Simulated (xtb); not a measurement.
# C2H2BF+ (SMILES [CH+]=[C]BF): GFN2-xTB (ddCOSMO hexane)

We compute a geometry optimisation of C2H2BF+. 

Program for the calculation: xtb 6.7.1.

3 further runs of the same task are left out: 1 that didn't finish, 2 set aside as unsound or not needed.

**1. The molecule**

C2H2BF+ has 6 atoms, charge +1, and is taken as a doublet. SMILES: `[CH+]=[C]BF`. The shape is that of a GFN2-xTB optimisation. The run starts from this shape.

Bond lengths: C1–C2 1.217 Å, C2–B3 1.497 Å, B3–F4 1.266 Å, C1–H5 1.067 Å, B3–H6 1.214 Å. Angles: C1–C2–B3 178.7°, C2–B3–F4 133.1°, C2–C1–H5 171.3°, C2–B3–H6 107.5°, F4–B3–H6 119.4°.

**2. A structure relaxation at GFN2-xTB (ddCOSMO hexane)**

The input, detailed.inp:

```
$scc
   guess=sad
$end
```

The input, mol.xyz:

```xyz
6
C2H2BF
C     -0.487740     0.880300    -1.230320
C     -0.112030     0.212570    -0.284970
B      0.331970    -0.634170     0.866950
F      0.028170    -1.802160     1.248600
H     -0.908920     1.338300    -2.097670
H      1.148550     0.005160     1.497400
```

Launch:

```console
$ xtb mol.xyz -c 1 -u 1 --opt vtight --pop --json -I detailed.inp --gfn 2 --cosmo hexane --parallel 1 > out.txt
```

Standard output:

```text
* xtb version 6.7.1
   ID    Z sym.   atoms
    1    6 C      1, 2
    2    5 B      3
    3    9 F      4
    4    1 H      5, 6

           -------------------------------------------------
          |                Calculation Setup                |
           -------------------------------------------------

          program call               : xtb mol.xyz -c 1 -u 1 --opt vtight --pop --json -I detailed.inp --gfn 2 --cosmo hexane --parallel 1
          coordinate file            : mol.xyz
          omp threads                :                     1

           -------------------------------------------------
          |                 G F N 2 - x T B                 |
           -------------------------------------------------

      * Hamiltonian:
        H0-scaling (s, p, d)           1.850000    2.230000    2.230000
        zeta-weighting                 0.500000
      * Dispersion:
        s8                             2.700000
        a1                             0.520000
        a2                             5.000000
        s9                             5.000000
      * Repulsion:
        kExp                           1.500000    1.000000
        rExp                           1.000000
      * Coulomb:
        alpha                          2.000000
        third order                    shell-resolved
        anisotropic                    true
        a3                             3.000000
        a5                             4.000000
        cn-shift                       1.200000
        cn-exp                         4.000000
        max-rad                        5.000000

      * Solvation model:               COSMO
        Solvent                        hexane
        Parameter file                 internal GFN2-xTB/ALPB+COSMO
        Dielectric constant                1.8800E+00
        Reference state                gsolv [1 M gas/solution]
        Free energy shift                  0.0000E+00 Eh       0.0000E+00 kcal/mol
        Temperature                        2.9815E+02 K
        Density                            6.6000E-01 kg/L
        Solvent mass                       8.6180E+01 g/mol
        vdW Radii scaling                  1.0000E+00
        Surface tension                    1.0000E-05 Eh       1.5569E+01 dyn/cm
        Grid points                               230 per atom

          ...................................................
          :                      SETUP                      :
          :.................................................:
          :  # basis functions                  18          :
          :  # atomic orbitals                  18          :
          :  # shells                           10          :
          :  # electrons                        19          :
          :  max. iterations                   250          :
          :  Hamiltonian                  GFN2-xTB          :
          :  restarted?                      false          :
          :  GBSA solvation                   true          :
          :  PC potential                    false          :
          :  electronic temp.          300.0000000     K    :
          :  accuracy                    1.0000000          :
          :  -> integral cutoff          0.2500000E+02      :
          :  -> integral neglect         0.1000000E-07      :
          :  -> SCF convergence          0.1000000E-05 Eh   :
          :  -> wf. convergence          0.1000000E-03 e    :
          :  Broyden damping             0.4000000          :
          :  net charge                          1          :
          :  unpaired electrons                  1          :
          ...................................................

 iter      E             dE          RMSdq      gap      omega  full diag
   1    -10.7744483 -0.107744E+02  0.107E+01    3.42       0.0  T
   2    -10.7890942 -0.146460E-01  0.830E+00    2.74       1.0  T
   3    -10.7467041  0.423901E-01  0.467E+00    3.17       1.0  T
[... 10 lines of this table left out ...]
  14    -10.9117733 -0.244286E-06  0.668E-05    3.58     611.2  T

   *** convergence criteria satisfied after 14 iterations ***

         #    Occupation            Energy/Eh            Energy/eV
      -------------------------------------------------------------
         1        2.0000           -0.9985398             -27.1717
       ...           ...                  ...                  ...
         4        2.0000           -0.7178830             -19.5346
         5        2.0000           -0.7062630             -19.2184
         6        2.0000           -0.7047556             -19.1774
[... 8 lines of this table left out ...]
        15                          0.1208182               3.2876
       ...                                ...                  ...
        18                          1.1164583              30.3804
      -------------------------------------------------------------
                  HL-Gap            0.1316714 Eh            3.5830 eV
             Fermi-level           -0.5668795 Eh          -15.4256 eV

 SCC (total)                   0 d,  0 h,  0 min,  0.039 sec
 SCC setup                      ...        0 min,  0.000 sec (  0.834%)
 Dispersion                     ...        0 min,  0.000 sec (  0.066%)
 classical contributions        ...        0 min,  0.000 sec (  0.025%)
 integral evaluation            ...        0 min,  0.000 sec (  0.771%)
 iterations                     ...        0 min,  0.035 sec ( 89.070%)
 molecular gradient             ...        0 min,  0.002 sec (  5.607%)
 printout                       ...        0 min,  0.001 sec (  3.603%)

[... 3 lines left out ...]
         :: total energy             -10.737412511443 Eh    ::
[... 45 lines left out ...]
          :   energy convergence         0.1000000E-06 Eh   :
          :   grad. convergence          0.2000000E-03 Eh/α :
[... 26 lines left out ...]
 * total energy  :   -10.7374124 Eh     change        0.6442362E-07 Eh
[... 16 lines left out ...]
 * total energy  :   -10.7374230 Eh     change       -0.1054016E-04 Eh
[... 16 lines left out ...]
 * total energy  :   -10.7372442 Eh     change        0.1787849E-03 Eh
[... 16 lines left out ...]
 * total energy  :   -10.7374086 Eh     change       -0.1644068E-03 Eh
[... 16 lines left out ...]
 * total energy  :   -10.7374290 Eh     change       -0.2044045E-04 Eh
[... 16 lines left out ...]
 * total energy  :   -10.7374254 Eh     change        0.3609857E-05 Eh
[... 18 lines left out ...]
 * total energy  :   -10.7374337 Eh     change       -0.8298959E-05 Eh
[... 18 lines left out ...]
 * total energy  :   -10.7374345 Eh     change       -0.7784004E-06 Eh
[... 18 lines left out ...]
 * total energy  :   -10.7374353 Eh     change       -0.8281885E-06 Eh
[... 18 lines left out ...]
 * total energy  :   -10.7374357 Eh     change       -0.3584972E-06 Eh
[... 17 lines left out ...]
 * total energy  :   -10.7374360 Eh     change       -0.2786483E-06 Eh
[... 17 lines left out ...]
 * total energy  :   -10.7374361 Eh     change       -0.1632327E-06 Eh
[... 18 lines left out ...]
 * total energy  :   -10.7374363 Eh     change       -0.1541941E-06 Eh
[... 17 lines left out ...]
 * total energy  :   -10.7374364 Eh     change       -0.1312736E-06 Eh
[... 17 lines left out ...]
 * total energy  :   -10.7374365 Eh     change       -0.9310851E-07 Eh
[... 4 lines left out ...]
   *** GEOMETRY OPTIMIZATION CONVERGED AFTER 15 ITERATIONS ***
[... 2 lines left out ...]
 total energy gain   :        -0.0000240 Eh       -0.0151 kcal/mol
[... 15 lines left out ...]
 final structure:
[... 29 lines left out ...]
          |                Final Singlepoint                |
[... 18 lines left out ...]
          :  -> SCF convergence          0.1000000E-05 Eh   :
          :  -> wf. convergence          0.1000000E-03 e    :
[... 10 lines left out ...]
   *** convergence criteria satisfied after 3 iterations ***
[... 16 lines left out ...]
 SCC (total)                   0 d,  0 h,  0 min,  0.008 sec
 SCC setup                      ...        0 min,  0.000 sec (  2.857%)
 Dispersion                     ...        0 min,  0.000 sec (  0.147%)
 classical contributions        ...        0 min,  0.000 sec (  0.052%)
 integral evaluation            ...        0 min,  0.000 sec (  3.154%)
 iterations                     ...        0 min,  0.004 sec ( 47.524%)
 molecular gradient             ...        0 min,  0.002 sec ( 26.968%)
 printout                       ...        0 min,  0.002 sec ( 19.209%)

         :::::::::::::::::::::::::::::::::::::::::::::::::::::
         ::                     SUMMARY                     ::
         :::::::::::::::::::::::::::::::::::::::::::::::::::::
         :: total energy             -10.737436468670 Eh    ::
         :: total w/o Gsasa/hb       -10.722847117927 Eh    ::
         :: gradient norm              0.000530545331 Eh/a0 ::
         :: HOMO-LUMO gap              3.568178165152 eV    ::
         ::.................................................::
         :: SCC energy               -10.912204312599 Eh    ::
         :: -> isotropic ES            0.150793129570 Eh    ::
         :: -> anisotropic ES         -0.016381519836 Eh    ::
         :: -> anisotropic XC          0.009435511751 Eh    ::
         :: -> dispersion             -0.001509449259 Eh    ::
         :: -> Gsolv                  -0.063692784077 Eh    ::
         ::    -> Gelec               -0.049103433334 Eh    ::
         ::    -> Gsasa               -0.014589350743 Eh    ::
         ::    -> Ghb                  0.000000000000 Eh    ::
         ::    -> Gshift               0.000000000000 Eh    ::
         :: repulsion energy           0.174767843929 Eh    ::
         :: add. restraining           0.000000000000 Eh    ::
         :: total charge               1.000000000272 e     ::
         :::::::::::::::::::::::::::::::::::::::::::::::::::::

           -------------------------------------------------
          |                Property Printout                |
           -------------------------------------------------

    * Orbital Energies and Occupations

         #    Occupation            Energy/Eh            Energy/eV
      -------------------------------------------------------------
         1        2.0000           -0.9982363             -27.1634
         2        2.0000           -0.8036484             -21.8684
         3        2.0000           -0.7419097             -20.1884
[... 14 lines of this table left out ...]
        18                          1.1198871              30.4737
      -------------------------------------------------------------
                  HL-Gap            0.1311281 Eh            3.5682 eV
             Fermi-level           -0.5670461 Eh          -15.4301 eV

     #   Z          covCN         q      C6AA      α(0)
     1   6 C        1.908     0.069    29.365     8.752
     2   6 C        1.886     0.050    29.844     8.823
     3   5 B        2.547     0.408    16.595     7.001
     4   9 F        0.722    -0.030     9.624     3.664
     5   1 H        0.927     0.244     0.901     1.484
     6   1 H        0.919     0.258     0.847     1.439

 Mol. C6AA /au·bohr⁶  :        392.023963
 Mol. C8AA /au·bohr⁸  :      10609.449099
 Mol. α(0) /au        :         31.162707

Wiberg/Mayer (AO) data.
largest (>0.10) Wiberg bond orders for each atom

 ---------------------------------------------------------------------------
     #   Z sym  total        # sym  WBO       # sym  WBO       # sym  WBO
 ---------------------------------------------------------------------------
     1   6 C    3.842 --     2 C    2.643     5 H    0.902     3 B    0.141
     2   6 C    3.920 --     1 C    2.643     3 B    1.101     6 H    0.109
     3   5 B    3.269 --     4 F    1.366     2 C    1.101     6 H    0.646
                             1 C    0.141
     4   9 F    1.550 --     3 B    1.366
     5   1 H    0.940 --     1 C    0.902
     6   1 H    0.862 --     3 B    0.646     2 C    0.109
 ---------------------------------------------------------------------------

Topologies differ in total number of bonds
Writing topology from bond orders to xtbtopo.mol

molecular dipole:
                 x           y           z       tot (Debye)
 q only:        0.339       0.360       0.156
   full:        0.392       0.319       0.252       1.436
molecular quadrupole (traceless):
                xx          xy          yy          xz          yz          zz
 q only:       -2.321      -2.237      -2.605       5.710      -4.958       4.926
  q+dip:       -3.461      -3.093      -3.241       7.668      -7.173       6.702
   full:       -2.221      -2.920      -3.408       6.005      -5.042       5.629

           -------------------------------------------------
          |                Geometry Summary                 |
           -------------------------------------------------

      molecular mass/u    :       55.8467845
   center of mass at/Å    :       -0.0619845      -0.4737804       0.2665335
  moments of inertia/u·Å² :        0.7016445E+01   0.1243428E+03   0.1313591E+03
rotational constants/cm⁻¹ :        0.2402589E+01   0.1355738E+00   0.1283325E+00

 * 4 selected distances

     #   Z          #   Z                                           value/Å
     1   6 C        2   6 C                                       1.2168512
     2   6 C        3   5 B                                       1.4941666 (max)
     3   5 B        4   9 F                                       1.2674202
     3   5 B        6   1 H                                       1.2134012 (min)

 * 4 distinct bonds (by element types)

   Z      Z             #   av. dist./Å        max./Å        min./Å
   1 H    5 B           1     1.2134012     1.2134012     1.2134012
   5 B    6 C           1     1.4941666     1.4941666     1.4941666
   6 C    6 C           1     1.2168512     1.2168512     1.2168512
   5 B    9 F           1     1.2674202     1.2674202     1.2674202

optimized geometry written to: xtbopt.xyz

           -------------------------------------------------
          | TOTAL ENERGY              -10.737436468670 Eh   |
          | GRADIENT NORM               0.000530545331 Eh/α |
          | HOMO-LUMO GAP               3.568178165152 eV   |
           -------------------------------------------------

------------------------------------------------------------------------
------------------------------------------------------------------------
 total:
 * wall-time:     0 d,  0 h,  0 min,  0.298 sec
 *  cpu-time:     0 d,  0 h,  0 min,  0.298 sec
 * ratio c/w:     1.000 speedup
 SCF:
 * wall-time:     0 d,  0 h,  0 min,  0.039 sec
 *  cpu-time:     0 d,  0 h,  0 min,  0.039 sec
 * ratio c/w:     1.000 speedup
 ANC optimizer:
 * wall-time:     0 d,  0 h,  0 min,  0.251 sec
 *  cpu-time:     0 d,  0 h,  0 min,  0.251 sec
 * ratio c/w:     1.000 speedup
```

Standard error:

```text
normal termination of xtb
```

It took 0.32 s on 1 thread of Intel Xeon Platinum 8559C (Emerald Rapids), shared host.

Steps, from the record of the run:

| step | energy from the first frame kept (eV) |
| --- | --- |
| 0 | 0.0000 |
| 1 | -0.0003 |
| 2 | 0.0046 |
| 3 | 0.0001 |
| 4 | -0.0005 |
| 5 | -0.0004 |
| 6 | -0.0006 |
| 7 | -0.0006 |
| 8 | -0.0006 |
| 9 | -0.0006 |
| 10 | -0.0006 |
| 11 | -0.0006 |
| 12 | -0.0006 |
| 13 | -0.0007 |
| 14 | -0.0007 |

After the run. Bond lengths: C1–C2 1.217 Å, C2–B3 1.494 Å, B3–F4 1.267 Å, C1–H5 1.065 Å, B3–H6 1.213 Å. Angles: C1–C2–B3 179.2°, C2–B3–F4 133.4°, C2–C1–H5 171.7°, C2–B3–H6 107.1°, F4–B3–H6 119.5°.

**3. Outcome**

Level: GFN2-xTB (ddCOSMO hexane).

| quantity | value |
| --- | --- |
| total energy at the end | -10.73744 Eh |
| HOMO energy (partly filled) | -16.08 eV |
| LUMO energy | -12.51 eV |
| dispersion energy | -3.96 kJ/mol |
| solvent term in the energy | -167.2 kJ/mol |
| mean polarisability (D4 model) | 31.2 bohr³ |

What this shows: At the final geometry: Bond lengths: C1–C2 1.217 Å, C2–B3 1.494 Å, B3–F4 1.267 Å, C1–H5 1.065 Å, B3–H6 1.213 Å. Angles: C1–C2–B3 179.2°, C2–B3–F4 133.4°, C2–C1–H5 171.7°, C2–B3–H6 107.1°, F4–B3–H6 119.5°. The optimisation took 15 steps and changed the energy by -0.001 eV.
